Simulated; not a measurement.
Debugging a single point from an input written key by key of CH5NSSi, SMILES N=C[SiH2]S (unnamed code through its Python package).

The script, `deck.py`:
```python
import dft as az
import numpy as np


def main() -> None:
    deck = {
        "crystal": {
            "periodic": [False, False, False],
            "atoms": [
                {"symbol": "N", "position_ang": [1.7212, -0.2696, -0.8225]},
                {"symbol": "C", "position_ang": [0.8096, -0.9199, -0.1729]},
                {"symbol": "Si", "position_ang": [-0.8973, -0.2505, 0.2262]},
                {"symbol": "S", "position_ang": [-0.8994, 1.8739, -0.126]},
                {"symbol": "H", "position_ang": [1.3968, 0.6658, -1.1086]},
                {"symbol": "H", "position_ang": [1.025, -1.9386, 0.1862]},
                {"symbol": "H", "position_ang": [-1.9454, -0.8663, -0.6271]},
                {"symbol": "H", "position_ang": [-1.242, -0.4692, 1.6544]},
                {"symbol": "H", "position_ang": [0.0315, 2.1744, 0.7904]},
            ],
        },
        "basis": {"gaussian": {"orbitals": "def2-SVP"}},
        "hamiltonian": {"xc": "hf"},
        "output": {"forces": True},
    }
    session = az.Session.from_dict(deck)
    report = session.execute().report

    for key in ("converged", "free_energy_ev", "reference_energy_ev", "n_frozen", "n_occupied", "n_virtual"):
        print(f"{key:22s} {report[key]}")
    symbols = ["N", "C", "Si", "S", "H", "H", "H", "H", "H"]
    field = report["mean_field"]
    print("<S^2> =", round(abs(field["state"]["spin_squared"]), 4), " all-electron relativity setting:", field["relativity"])
    print("passes:", field["passes"])
    if "symmetry" in field:
        print("occupied orbitals by irrep:", field["symmetry"]["occupied"])

    forces = np.array(report["forces_ev_ang"])
    print("largest force", round(float(np.linalg.norm(forces, axis=1).max()), 4), "eV/A, rms", round(float(np.sqrt((forces ** 2).mean())), 4))
    charges = report["charge_distribution"]
    dipole = np.array(charges["dipole_moment_e_ang"]) * 4.803205
    print("dipole (D): {:.3f} {:.3f} {:.3f}, length {:.3f}".format(*dipole, np.linalg.norm(dipole)))
    print("atom  Mulliken   Lowdin")
    for symbol, m, l in zip(symbols, charges["mulliken_charges_e"], charges["lowdin_charges_e"]):
        print(f"{symbol:4s} {m:9.3f} {l:8.3f}")


if __name__ == "__main__":
    main()
```

`python deck.py` gives:
```text
Traceback (most recent call last):
  File "deck.py", line 48, in <module>
    main()
    ~~~~^^
  File "deck.py", line 26, in main
    report = session.execute().report
             ^^^^^^^^^^^^^^^
AttributeError: 'dft.Session' object has no attribute 'execute'
```

Find the fault and give the corrected script.

The fault: a session has to be planned before it's executed. The change:

`deck.py`
```python
import dft as az
import numpy as np


def main() -> None:
    deck = {
        "crystal": {
            "periodic": [False, False, False],
            "atoms": [
                {"symbol": "N", "position_ang": [1.7212, -0.2696, -0.8225]},
                {"symbol": "C", "position_ang": [0.8096, -0.9199, -0.1729]},
                {"symbol": "Si", "position_ang": [-0.8973, -0.2505, 0.2262]},
                {"symbol": "S", "position_ang": [-0.8994, 1.8739, -0.126]},
                {"symbol": "H", "position_ang": [1.3968, 0.6658, -1.1086]},
                {"symbol": "H", "position_ang": [1.025, -1.9386, 0.1862]},
                {"symbol": "H", "position_ang": [-1.9454, -0.8663, -0.6271]},
                {"symbol": "H", "position_ang": [-1.242, -0.4692, 1.6544]},
                {"symbol": "H", "position_ang": [0.0315, 2.1744, 0.7904]},
            ],
        },
        "basis": {"gaussian": {"orbitals": "def2-SVP"}},
        "hamiltonian": {"xc": "hf"},
        "output": {"forces": True},
    }
    session = az.Session.from_dict(deck)
    report = session.plan(threads=1).execute().report

    for key in ("converged", "free_energy_ev", "reference_energy_ev", "n_frozen", "n_occupied", "n_virtual"):
        print(f"{key:22s} {report[key]}")
    symbols = ["N", "C", "Si", "S", "H", "H", "H", "H", "H"]
    field = report["mean_field"]
    print("<S^2> =", round(abs(field["state"]["spin_squared"]), 4), " all-electron relativity setting:", field["relativity"])
    print("passes:", field["passes"])
    if "symmetry" in field:
        print("occupied orbitals by irrep:", field["symmetry"]["occupied"])

    forces = np.array(report["forces_ev_ang"])
    print("largest force", round(float(np.linalg.norm(forces, axis=1).max()), 4), "eV/A, rms", round(float(np.sqrt((forces ** 2).mean())), 4))
    charges = report["charge_distribution"]
    dipole = np.array(charges["dipole_moment_e_ang"]) * 4.803205
    print("dipole (D): {:.3f} {:.3f} {:.3f}, length {:.3f}".format(*dipole, np.linalg.norm(dipole)))
    print("atom  Mulliken   Lowdin")
    for symbol, m, l in zip(symbols, charges["mulliken_charges_e"], charges["lowdin_charges_e"]):
        print(f"{symbol:4s} {m:9.3f} {l:8.3f}")


if __name__ == "__main__":
    main()
```

With that change:

Running `python deck.py` prints:
```text
converged              True
free_energy_ev         -21262.93415602019
reference_energy_ev    -21262.93415602019
n_frozen               0
n_occupied             [24, 24]
n_virtual              [65, 65]
<S^2> = 0.0  all-electron relativity setting: none
passes: {'evaluations': 11, 'products': 19}
occupied orbitals by irrep: [{'A': 24}, {'A': 24}]
largest force 2.7481 eV/A, rms 0.7731
dipole (D): -1.109 -0.540 1.314, length 1.803
atom  Mulliken   Lowdin
N       -0.235    0.070
C       -0.224   -0.174
Si       0.735    0.291
S       -0.341    0.069
H        0.132   -0.029
H        0.073   -0.007
H       -0.108   -0.092
H       -0.120   -0.103
H        0.088   -0.024
```

Notes:
- Total energies depend on the basis set; only differences at equal settings carry meaning.
- The geometry is a force-field or estimated start, not a minimum of this method, and the basis set is short of its limit.
- The Löwdin charges here are taken after orthogonalising the functions within each atom; they differ from plain Löwdin charges, and their signs can be unphysical.
- Wall time of the script: 1.4 s on 1 thread of Arm Neoverse V2, with other jobs on the host, peak memory 0.21 GiB.

(Lines on the test bed's own set-up are left out of the output.)
